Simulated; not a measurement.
# Yb2Zr: what a guessed cell relaxes into, part 2 of 2

Aim: relax a trial structure of Yb2Zr and see where it ends.

DFT PBE, scalar-relativistic, plane waves, PAW. Earlier steps stand in the parts before.

## 4. Coarse relaxation, continued

The end of the coarse run is made exact in the group found at a tolerance of 0.06 Å and reduced to its primitive cell.

File input.yaml:

```yaml
crystal:
  lattice:
    - [5.4320319881, 0.0, 0.0]
    - [-2.7160159941, 4.7042776959, 0.0]
    - [0.0, 0.0, 3.2666098059]
  atoms:
    - { symbol: Yb, position: [0.3333333333, 0.6666666667, 0.5] }
    - { symbol: Yb, position: [0.6666666667, 0.3333333333, 0.5] }
    - { symbol: Zr, position: [0.0, 0.0, 0.0] }
basis:
  ecutwfc: 420
kpoints:
  mp_grid: { grid: [6, 6, 6] }
hamiltonian:
  xc: pbe
scf:
  occupations: { method: gaussian, width: 0.1 }
  lower_state_search: "off"
output:
  forces: true
  stress: true
  eigenvalues: true
relax:
  adjacent_minimum: "off"
  f_tol: 0.04
  max_steps: 70
  cell: { stress_tol: 0.4 }
```

The run is started by

```
> dft run input.yaml --threads 1 --pin off --max-ram 2048MiB --backend cpu --events-out ev --progress --plain --runs-dir out
```

Output (excerpt; [...] marks lines left out):

```text
[...]
relax step   3: F+E_penalty+E_count = -31773.14931863 eV  Δ(F+E_penalty+E_count) = +1.500e-4 eV  max|allowed force component| = 3.469e-18 eV/Å  Δτ_max = 0.0000 Å  P = +0.038 GPa  Ω = 82.595 Å³  stress off target by 1.63e-1 GPa  SCF on the basis re-selected at this cell (its energy is not [...]
SCF converged after 6 iterations
Free energy (F): -31773.149319 eV
[...]
E sigma→0 (E₀):  -31773.133926 eV
Entropy (-TS):   -0.030785 eV (-10.262 meV/atom)
Fermi energy:    13.259418 eV
[...]
--- Forces (eV/Å), atoms counted from 1 ---
  atom   1  Yb    -0.00000000     0.00000000     0.00000000
  atom   2  Yb     0.00000000    -0.00000000    -0.00000000
  atom   3  Zr     0.00000000    -0.00000000     0.00000000
[...]
--- Stress (GPa, compression-positive) ---
        0.139186       0.000000       0.000000
       -0.000000       0.139186      -0.000000
        0.000000      -0.000000      -0.163480
  P = ⅓ Tr σ = 0.0383 GPa (0.383 kbar)
--- Band table (eV; the first three rows and the last of 28) ---
[...]
--- Relaxed structure (2 steps of the walk, 2 accepted, 1 SCFs on fresh bases) ---
  F+E_penalty+E_count = -31773.14931863 eV   max|allowed force component| = 3.469e-18 eV/Å   (the final SCF, on the basis selected at the relaxed cell)
  cell:  # Å, volume = 82.5945 Å³
    - [5.43727281576526, 2.889534393285079e-11, -4.240438722130422e-46]
    - [-2.718636407907654, 4.708816385744813, -6.910264503733563e-35]
    - [0.0, -4.798427994394813e-35, 3.225955816625262]
  atoms:
    - { symbol: Yb, position: [0.3333333333333333, 0.6666666666666667, 0.5000000000000001] }
    - { symbol: Yb, position: [0.6666666666666667, 0.33333333333333337, 0.5000000000000001] }
    - { symbol: Zr, position: [1.705832142671279e-36, 3.411664285311155e-36, 0.0] }
```

Wall time 8.8 s (1 thread of Intel Xeon 6975P-C (Granite Rapids), shared host); peak memory 0.47 GiB.

## 5. Relaxation on the finer mesh

The end of the coarse run is made exact in the group found at a tolerance of 0.06 Å and reduced to its primitive cell.

File input.yaml:

```yaml
crystal:
  lattice:
    - [5.4372728158, 0.0, 0.0]
    - [-2.7186364079, 4.7088163858, 0.0]
    - [0.0, 0.0, 3.2259558166]
  atoms:
    - { symbol: Yb, position: [0.3333333333, 0.6666666667, 0.5] }
    - { symbol: Yb, position: [0.6666666667, 0.3333333333, 0.5] }
    - { symbol: Zr, position: [0.0, 0.0, 0.0] }
basis:
  ecutwfc: 420
kpoints:
  mp_grid: { grid: [12, 12, 14] }
hamiltonian:
  xc: pbe
scf:
  occupations: { method: gaussian, width: 0.1 }
output:
  forces: true
  stress: true
  eigenvalues: true
relax:
  adjacent_minimum: "off"
  f_tol: 0.01
  max_steps: 80
  cell: { stress_tol: 0.05 }
```

The run is started by

```
> dft run input.yaml --threads 1 --pin off --max-ram 2048MiB --backend cpu --events-out ev --progress --plain --runs-dir out
```

Output (excerpt; [...] marks lines left out):

```text
Warning: RAYON_NUM_THREADS=1 ignored (pool sized by the plan → 1); use --threads N
[...]
[... 4 set-up lines as earlier in the session ...]
[...]
Crystal: 3 atoms, lattice volume = 82.595 Å³
Basis set: ecut = 420 eV, 1601 PW (Γ), exchange–correlation on 80×80×48 points (8 copies of the dense FFT grid, shifted against one another)
Bands: 36, of which v1, the nominal top of the filled ones, is band 30 counted from 1 (29 counted from 0)
[... 1 set-up line as earlier in the session ...]
Space group: P6/mmm (ITA 191), of the structure as read, at distance tolerance 4.4e-5 Å
k-points: 152 of 2016
[...]
SCF iter   1: F=—  HF=-31773.179081 eV  |F-HF|=—  |Δ(HF+E_count)|=         —  Δρ=1.81e-2  dr2=3.99e-1  ethr=1.77e-3  ⟨swp⟩=5.6  Hψ=20742  notcnv=0
[...]
  atom   3  Zr     0.00000000     0.00000000     0.00000000
[...]
--- Stress (GPa, compression-positive) ---
        0.009785      -0.000000       0.000000
       -0.000000       0.009785       0.000000
        0.000000       0.000000      -0.025427
  P = ⅓ Tr σ = -0.0020 GPa (-0.020 kbar)
--- Band table (eV; the first three rows and the last of 152) ---
[...]
--- Relaxed structure (2 steps of the walk, 2 accepted, 1 SCFs on fresh bases) ---
  F+E_penalty+E_count = -31773.14229559 eV   max|allowed force component| = 8.674e-19 eV/Å   (the final SCF, on the basis selected at the relaxed cell)
  cell:  # Å, volume = 82.7679 Å³
    - [5.443181958983616, 6.412192874223555e-34, 8.015241092779443e-35]
    - [-2.721590979491808, 4.713933853900958, 9.875184261218162e-35]
    - [4.7554747574073227e-35, 9.510949514814645e-35, 3.225712487056005]
  atoms:
    - { symbol: Yb, position: [0.33333333333333326, 0.6666666666666665, 0.5] }
    - { symbol: Yb, position: [0.6666666666666666, 0.33333333333333326, 0.5] }
    - { symbol: Zr, position: [4.539037013961669e-37, -5.680626470395709e-37, -3.016147025078923e-87] }
```

It took 41 s on 1 thread of Intel Xeon 6975P-C (Granite Rapids), shared host; peak memory 0.68 GiB.

The steps of the relaxation:

| step | E - E(step 1) (eV/cell) | largest force component (eV/Å) | pressure (GPa) | volume (Å³) |
| --- | --- | --- | --- | --- |
| 1 | 0.0000 | 0.0000 | 0.08 | 82.59 |
| 2 | 0.0000 | 0.0000 | 0.00 | 82.77 |
| 3 | -0.0001 | 0.0000 | 0.00 | 82.77 |

Step 1 is the start. Step 3 repeats the geometry before it on a plane-wave basis chosen anew for that cell, so its energy need not be comparable with the rows above.

|  | before | after | change |
| --- | --- | --- | --- |
| a (Å) | 5.437 | 5.443 | +0.1 % |
| b (Å) | 5.437 | 5.443 | +0.1 % |
| c (Å) | 3.226 | 3.226 | 0.0 % |
| volume (Å³/atom) | 27.53 | 27.59 | +0.2 % |
| shortest distance (Å) | 3.139 | 3.143 | +0.1 % |
| space group (0.01 Å) | P6/mmm | P6/mmm | same |

Forces and stress were held to the start's 24 operations: a distortion of lower symmetry was not tested.

## 6. Changed: occupations.width 0.15

File input.yaml:

```yaml
crystal:
  lattice:
    - [5.443181959, 0.0, 0.0]
    - [-2.7215909795, 4.7139338539, 0.0]
    - [0.0, 0.0, 3.2257124871]
  atoms:
    - { symbol: Yb, position: [0.3333333333, 0.6666666667, 0.5] }
    - { symbol: Yb, position: [0.6666666667, 0.3333333333, 0.5] }
    - { symbol: Zr, position: [0.0, 0.0, 0.0] }
basis:
  ecutwfc: 420
kpoints:
  mp_grid: { grid: [12, 12, 14] }
hamiltonian:
  xc: pbe
scf:
  occupations: { method: gaussian, width: 0.15 }
output:
  forces: true
  eigenvalues: true
  stress: true
```

The run is started by

```
> dft run input.yaml --threads 1 --pin off --max-ram 2048MiB --backend cpu --events-out ev --progress --plain --runs-dir out
```

Output (excerpt; [...] marks lines left out):

```text
Warning: RAYON_NUM_THREADS=1 ignored (pool sized by the plan → 1); use --threads N
[...]
[... 4 set-up lines as earlier in the session ...]
[...]
Crystal: 3 atoms, lattice volume = 82.768 Å³
Basis set: ecut = 420 eV, 1601 PW (Γ), exchange–correlation on 80×80×48 points (8 copies of the dense FFT grid, shifted against one another)
Bands: 36, of which v1, the nominal top of the filled ones, is band 30 counted from 1 (29 counted from 0)
[... 2 set-up lines as earlier in the session ...]
k-points: 152 of 2016
[...]
SCF iter   1: F=—  HF=-31773.197292 eV  |F-HF|=—  |Δ(HF+E_count)|=         —  Δρ=1.77e-2  dr2=3.79e-1  ethr=1.77e-3  ⟨swp⟩=5.5  Hψ=20034  notcnv=0
[...]
SCF iter   8: F=-31773.162046 eV  HF=-31773.162046 eV  |F-HF|=3.97e-8  |Δ(HF+E_count)|=   1.55e-7  Δρ=7.99e-6  dr2=5.83e-8  ethr=1.67e-10  ⟨swp⟩=8.3  Hψ=31272  notcnv=0
[...]
SCF converged after 8 iterations
Free energy (F): -31773.162046 eV
[...]
E sigma→0 (E₀):  -31773.126958 eV
Entropy (-TS):   -0.070177 eV (-23.392 meV/atom)
Fermi energy:    13.211308 eV
[...]
--- Forces (eV/Å), atoms counted from 1 ---
  atom   1  Yb     0.00000000     0.00000000     0.00000000
  atom   2  Yb     0.00000000    -0.00000000     0.00000000
  atom   3  Zr     0.00000000    -0.00000000     0.00000000
[...]
--- Stress (GPa, compression-positive) ---
        0.076612       0.000000      -0.000000
       -0.000000       0.076612      -0.000000
        0.000000      -0.000000      -0.012832
  P = ⅓ Tr σ = 0.0468 GPa (0.468 kbar)
--- Band table (eV; the first three rows and the last of 152) ---
[...]
```

It took 12 s on 1 thread of Intel Xeon 6975P-C (Granite Rapids), shared host; peak memory 0.65 GiB.

```tsv
run	ending	energy change	pressure (GPa)	gap (eV)	force (eV/Å)	cycles	time
step 5	converged	0	0.0	0.00	0.00	-	41 s
variant	converged	-0.2 meV/atom (σ→0)	0.0	0.00	0.00	8	12 s
```

Changing the smearing leaves the energy as it was (-0.2 meV/atom).

## 7. What came out

What follows sums up all 2 parts. Changes of volume or cell count from the first structure of part 1.

| quantity | value |
| --- | --- |
| symmetry at the end (tolerance 0.05 Å) | space group P6/mmm (No. 191) |
| conventional cell | a = 5.443 Å, b = 5.443 Å, c = 3.226 Å, α = 90.00°, β = 90.00°, γ = 120.00° |
| volume | 27.59 Å³/atom |
| energy over the elements | +0.25 eV/atom |
| gap on the mesh | none (metal) |

What this shows: The space group P6/mmm (No. 191) is kept, and the volume per atom grows by 28.8 % from the first guess. With a positive formation energy it can't be a ground state. No finished test with a distortion of lower symmetry is shown, so the end may be a saddle point. Spin-orbit coupling is left out for Yb. Where the f shell of Ce or Yb is open, it has no Hubbard U here, which places its levels poorly.
